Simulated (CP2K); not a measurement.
# CHBrF2 (bromodifluoromethane): a chain of runs, part 2 of 2

CP2K 2026.2.

## Step 4: Energy and gradient at PBE/DZVP-MOLOPT-SR-GTH (core potential) (run 3)

File calc.inp:

```
&GLOBAL
   PROJECT calc
   RUN_TYPE ENERGY_FORCE
   PRINT_LEVEL MEDIUM
&END GLOBAL

&FORCE_EVAL
   METHOD Quickstep
   &DFT
      BASIS_SET_FILE_NAME BASIS_MOLOPT
      POTENTIAL_FILE_NAME GTH_POTENTIALS
      CHARGE 0
      MULTIPLICITY 1
      &QS
         METHOD GPW
         EPS_DEFAULT 1.0E-10
      &END QS
      &MGRID
         CUTOFF 450
         REL_CUTOFF 50
         NGRIDS 4
      &END MGRID
      &POISSON
         PERIODIC NONE
         POISSON_SOLVER WAVELET
      &END POISSON
      &SCF
         SCF_GUESS ATOMIC
         EPS_SCF 1.0E-06
         MAX_SCF 50
         &OT ON
            MINIMIZER DIIS
            PRECONDITIONER FULL_ALL
         &END OT
         &OUTER_SCF
            EPS_SCF 1.0E-06
            MAX_SCF 10
         &END OUTER_SCF
      &END SCF
      &XC
         &XC_FUNCTIONAL
            &GGA_X_PBE
            &END GGA_X_PBE
            &GGA_C_PBE
            &END GGA_C_PBE
         &END XC_FUNCTIONAL
      &END XC
      &PRINT
         &MOMENTS
            PERIODIC F
            REFERENCE COM
            MAX_MOMENT 1
         &END MOMENTS
         &MO_CUBES
            NLUMO 1
            NHOMO -1
            WRITE_CUBE F
         &END MO_CUBES
         &HIRSHFELD OFF
         &END HIRSHFELD
      &END PRINT
   &END DFT
   &SUBSYS
      &CELL
         ABC [angstrom] 9.4 9.4 9.4
         PERIODIC NONE
      &END CELL
      &COORD
         F      5.375435     3.966315     5.741945
         C      5.345745     4.613055     4.580795
         F      5.906585     3.837485     3.658055
         Br     3.493415     4.972095     4.085235
         H      5.893445     5.562515     4.660595
      &END COORD
      &KIND F
         BASIS_SET DZVP-MOLOPT-SR-GTH-q7
         POTENTIAL GTH-PBE-q7
      &END KIND
      &KIND C
         BASIS_SET DZVP-MOLOPT-SR-GTH-q4
         POTENTIAL GTH-PBE-q4
      &END KIND
      &KIND Br
         BASIS_SET DZVP-MOLOPT-SR-GTH-q7
         POTENTIAL GTH-PBE-q7
      &END KIND
      &KIND H
         BASIS_SET DZVP-MOLOPT-SR-GTH-q1
         POTENTIAL GTH-PBE-q1
      &END KIND
   &END SUBSYS
   &PRINT
      &FORCES ON
      &END FORCES
   &END PRINT
&END FORCE_EVAL
```

Started as:

```
$ OMP_NUM_THREADS=2 cp2k.psmp calc.inp > calc.out
```

What it wrote:

```text
CP2K| version string:                                       CP2K version 2026.2
[...]
 GLOBAL| Method name                                                        CP2K
[...]
 GLOBAL| Run type                                                   ENERGY_FORCE
[...]
 DFT| Spin restricted Kohn-Sham (RKS) calculation                            RKS
 DFT| Multiplicity                                                             1
[...]
 DFT| Charge                                                                   0
[...]
 FUNCTIONAL| GGA_X_PBE:
[...]
 FUNCTIONAL| GGA_C_PBE:
[...]
 QS| Method:                                                                 GPW
[...]
 QS| Density cutoff [a.u.]:                                                225.0
[...]
 QS| Relative density cutoff [a.u.]:                                        25.0
[...]
                             - Atoms:                                          5
[...]
                             - Spherical basis functions:                     57
[...]
 Number of electrons:                                                         26
[...]
     1 OT DIIS     0.15E+00    1.7     0.23272863       -66.0392581628 -6.60E+01
[...]
    23 OT DIIS     0.15E+00    0.9     0.00000081       -68.1735859713 -9.00E-11
  *** SCF run converged in    23 steps ***
[...]
  Overlap energy of the core charge distribution:               0.00000026135421
  Self energy of the core charge distribution:               -171.01563692420035
  Core Hamiltonian energy:                                     47.14549580868051
  Hartree energy:                                              69.71123050564616
  Exchange-correlation energy:                                -14.01467562276856
  Total energy:                                               -68.17358597128802
[...]
                     Mulliken Population Analysis
 #  Atom  Element  Kind  Atomic population                           Net charge
       1     F        1          7.088051                             -0.088051
       2     C        2          3.881774                              0.118226
       3     F        1          7.087898                             -0.087898
       4     Br       3          7.055565                             -0.055565
       5     H        4          0.886712                              0.113288
 # Total charge                             26.000000                  0.000000
[...]
  Dipole moment [Debye]
    X=  0.6749142E+00 Y=  0.1066010E+01 Z=  0.1066135E+00  Total=      1.2661961
[...]
 HOMO - LUMO gap [eV] :    5.873115
 ENERGY| Total FORCE_EVAL ( QS ) energy [hartree]            -68.173585971308171
 FORCES| Atomic forces [hartree/bohr]
 FORCES|   Atom     x               y               z               |f|
 FORCES|      1  2.69907605E-03 -1.08912061E-02  2.66875218E-02   2.89504266E-02
 FORCES|      2  2.60908646E-03  2.34592100E-02 -8.81645737E-04   2.36203126E-02
 FORCES|      3  8.70238337E-03 -1.63617195E-02 -1.86870714E-02   2.63181303E-02
 FORCES|      4 -1.20506404E-02  4.45090989E-03 -3.27497100E-03   1.32572232E-02
 FORCES|      5 -3.33450385E-03 -1.47760838E-04 -7.02462006E-04   3.41089461E-03
 FORCES| Sum    -1.37459835E-03  5.09433458E-04  3.14137162E-03
 FORCES| Total atomic force                                       3.46659180E-03
[...]
```

Run time: 24 s. Hardware: 2 threads of Intel Xeon 6975P-C (Granite Rapids), shared host; peak memory 0.78 GiB.

Runs 4 to 7 aren't shown in full; the table further down has their settings and results.

## Step 5: The doublet cation: energy and forces at UPBE/DZVP-MOLOPT-SR-GTH (core potential) (run 8)

File calc.inp:

```
&FORCE_EVAL
  METHOD Quickstep
  &DFT
    BASIS_SET_FILE_NAME BASIS_MOLOPT
    POTENTIAL_FILE_NAME GTH_POTENTIALS
    CHARGE 1
    MULTIPLICITY 2
    UKS T
    ! Quickstep
    &QS
      METHOD GPW
      EPS_DEFAULT 1.0E-10
    &END QS
    ! real-space grids
    &MGRID
      CUTOFF 800
      REL_CUTOFF 50
      NGRIDS 4
    &END MGRID
    ! isolated system
    &POISSON
      PERIODIC NONE
      POISSON_SOLVER WAVELET
    &END POISSON
    ! SCF settings
    &SCF
      SCF_GUESS ATOMIC
      EPS_SCF 1.0E-06
      MAX_SCF 50
      &OT ON
        MINIMIZER CG
        PRECONDITIONER FULL_ALL
      &END OT
      &OUTER_SCF
        EPS_SCF 1.0E-06
        MAX_SCF 10
      &END OUTER_SCF
    &END SCF
    &XC
      &XC_FUNCTIONAL
        &GGA_X_PBE
        &END GGA_X_PBE
        &GGA_C_PBE
        &END GGA_C_PBE
      &END XC_FUNCTIONAL
    &END XC
    &PRINT
      &MOMENTS
        PERIODIC F
        REFERENCE COM
        MAX_MOMENT 1
      &END MOMENTS
      &MO_CUBES
        NLUMO 3
        NHOMO -1
        WRITE_CUBE F
      &END MO_CUBES
      &HIRSHFELD OFF
      &END HIRSHFELD
    &END PRINT
  &END DFT
  ! atoms, cell and kinds
  &SUBSYS
    ! box in angstrom
    &CELL
      ABC [angstrom] 9.4 9.4 9.4
      PERIODIC NONE
    &END CELL
    &COORD
      F      5.375435     3.966315     5.741945
      C      5.345745     4.613055     4.580795
      F      5.906585     3.837485     3.658055
      Br     3.493415     4.972095     4.085235
      H      5.893445     5.562515     4.660595
    &END COORD
    &KIND F
      BASIS_SET DZVP-MOLOPT-SR-GTH-q7
      POTENTIAL GTH-PBE-q7
    &END KIND
    &KIND C
      BASIS_SET DZVP-MOLOPT-SR-GTH-q4
      POTENTIAL GTH-PBE-q4
    &END KIND
    &KIND Br
      BASIS_SET DZVP-MOLOPT-SR-GTH-q7
      POTENTIAL GTH-PBE-q7
    &END KIND
    &KIND H
      BASIS_SET DZVP-MOLOPT-SR-GTH-q1
      POTENTIAL GTH-PBE-q1
    &END KIND
  &END SUBSYS
  &PRINT
    &FORCES ON
    &END FORCES
  &END PRINT
&END FORCE_EVAL

&GLOBAL
  PROJECT calc
  RUN_TYPE ENERGY_FORCE
  PRINT_LEVEL MEDIUM
&END GLOBAL
```

Started as:

```
$ OMP_NUM_THREADS=2 cp2k.psmp calc.inp > calc.out
```

What it wrote:

```text
CP2K| version string:                                       CP2K version 2026.2
[...]
 GLOBAL| Method name                                                        CP2K
[...]
 GLOBAL| Run type                                                   ENERGY_FORCE
[...]
 DFT| Spin unrestricted (spin-polarized) Kohn-Sham calculation               UKS
 DFT| Multiplicity                                                             2
[...]
 DFT| Charge                                                                   1
[...]
 FUNCTIONAL| GGA_X_PBE:
[...]
 FUNCTIONAL| GGA_C_PBE:
[...]
 QS| Method:                                                                 GPW
[...]
 QS| Density cutoff [a.u.]:                                                400.0
[...]
 QS| Relative density cutoff [a.u.]:                                        25.0
[...]
                             - Atoms:                                          5
[...]
                             - Spherical basis functions:                     57
[...]
 Number of electrons:                                                         13
[...]
     1 OT CG       0.15E+00    5.7     0.11882506       -65.6182873055 -6.56E+01
[...]
    14 OT CG       0.38E+00    5.1     0.00000046       -67.7610946519 -4.31E-10
  *** SCF run converged in    14 steps ***
[...]
  Overlap energy of the core charge distribution:               0.00000026135421
  Self energy of the core charge distribution:               -171.01563692420035
  Core Hamiltonian energy:                                     46.73032307808352
  Hartree energy:                                              70.19475417664830
  Exchange-correlation energy:                                -13.67053524377468
  Total energy:                                               -67.76109465188900
[...]
                     Mulliken Population Analysis
 #  Atom  Element  Kind  Atomic population (alpha,beta) Net charge  Spin moment
       1     F        1         3.518936     3.466735     0.014329     0.052201
       2     C        2         1.910826     1.936519     0.152655    -0.025693
       3     F        1         3.516349     3.464587     0.019065     0.051762
       4     Br       3         3.625574     2.709326     0.665100     0.916248
       5     H        4         0.428316     0.422833     0.148851     0.005482
 # Total charge and spin       13.000000    12.000000     1.000000     1.000000
[...]
  Dipole moment [Debye]
    X= -0.3622911E+00 Y=  0.1835971E+01 Z= -0.2034886E+00  Total=      1.8824062
[...]
 HOMO - LUMO gap [eV] :    0.192906
 ENERGY| Total FORCE_EVAL ( QS ) energy [hartree]            -67.761094651952661
 FORCES| Atomic forces [hartree/bohr]
 FORCES|   Atom     x               y               z               |f|
 FORCES|      1 -1.37772123E-02 -1.41932625E-03  1.20322280E-02   1.83466776E-02
 FORCES|      2  5.88975040E-02 -6.02397857E-03  1.40195509E-02   6.08420258E-02
 FORCES|      3 -5.85508335E-03 -4.16059906E-03 -1.60218387E-02   1.75582431E-02
 FORCES|      4 -3.28838797E-02  3.18778622E-03 -7.89623853E-03   3.39685459E-02
 FORCES|      5 -5.84551749E-03  6.80949172E-03 -2.43612187E-03   9.29913662E-03
 FORCES| Sum     5.35811111E-04 -1.60662595E-03 -3.02420186E-04
 FORCES| Total atomic force                                       1.72040648E-03
[...]
```

Run time: 8.8 min. Hardware: 2 threads of Intel Xeon 6975P-C (Granite Rapids), shared host; peak memory 2 GiB.

## Step 6: Overview of the runs

```
run                                     level  cutoff  ot minimizer  partner  energy (Eh)  HOMO energy (eV)  LUMO energy (eV)  wall time
  1   PBE/DZVP-MOLOPT-SR-GTH (core potential)     350          DIIS     base   -68.174268             -7.33             -1.46       16 s
  2  UPBE/DZVP-MOLOPT-SR-GTH (core potential)     350            CG   cation   -67.761921            -15.16            -14.96    1.8 min
  3   PBE/DZVP-MOLOPT-SR-GTH (core potential)     450          DIIS     base   -68.173586             -7.33             -1.46       24 s
  4  UPBE/DZVP-MOLOPT-SR-GTH (core potential)     450            CG   cation   -67.761310            -15.16            -14.96    2.3 min
  5   PBE/DZVP-MOLOPT-SR-GTH (core potential)     600          DIIS     base   -68.173538             -7.33             -1.46       53 s
  6  UPBE/DZVP-MOLOPT-SR-GTH (core potential)     600            CG   cation   -67.761275            -15.16            -14.96    6.3 min
  7   PBE/DZVP-MOLOPT-SR-GTH (core potential)     800          DIIS     base   -68.173354             -7.33             -1.45       79 s
  8  UPBE/DZVP-MOLOPT-SR-GTH (core potential)     800            CG   cation   -67.761095            -15.16            -14.96    8.8 min
```

Convergence of the total energy of singlet CHBrF2 with the cutoff, against the last point:

```
cutoff  from the last (mEh)  wall time
350 Ry               -0.913       16 s
450 Ry               -0.232       24 s
600 Ry               -0.183       53 s
800 Ry               +0.000       79 s
```

Convergence of the HOMO energy of singlet CHBrF2 with the cutoff, against the last point:

```
cutoff  from the last (eV)  wall time
350 Ry             -0.0015       16 s
450 Ry             -0.0003       24 s
600 Ry             -0.0001       53 s
800 Ry             +0.0000       79 s
```

## Step 7: Results

This closing draws on all 2 parts.

```
                                                              quantity         value
                                   doublet cation, run 8: total energy  -67.76109 Eh
             doublet cation, run 8: HOMO energy (highest over α and β)     -15.16 eV
              doublet cation, run 8: LUMO energy (lowest over α and β)     -14.96 eV
                                           doublet cation, run 8: ⟨S²⟩         0.752
                       doublet cation, run 8: largest force on an atom    3.129 eV/Å
vertical ionisation energy (to the doublet cation) (run 1, cutoff 350)     11.221 eV
vertical ionisation energy (to the doublet cation) (run 3, cutoff 450)     11.219 eV
vertical ionisation energy (to the doublet cation) (run 5, cutoff 600)     11.218 eV
vertical ionisation energy (to the doublet cation) (run 7, cutoff 800)     11.218 eV
```

For the total energy of singlet CHBrF2 to stay within 0.5 mEh of the last point, 450 Ry is the first point of the series from which all later ones do (24 s against 79 s). For the HOMO energy of singlet CHBrF2 to stay within 0.001 eV of the last point, 450 Ry is the first point of the series from which all later ones do (24 s against 79 s). All runs together took 22 min, the longest 8.8 min.
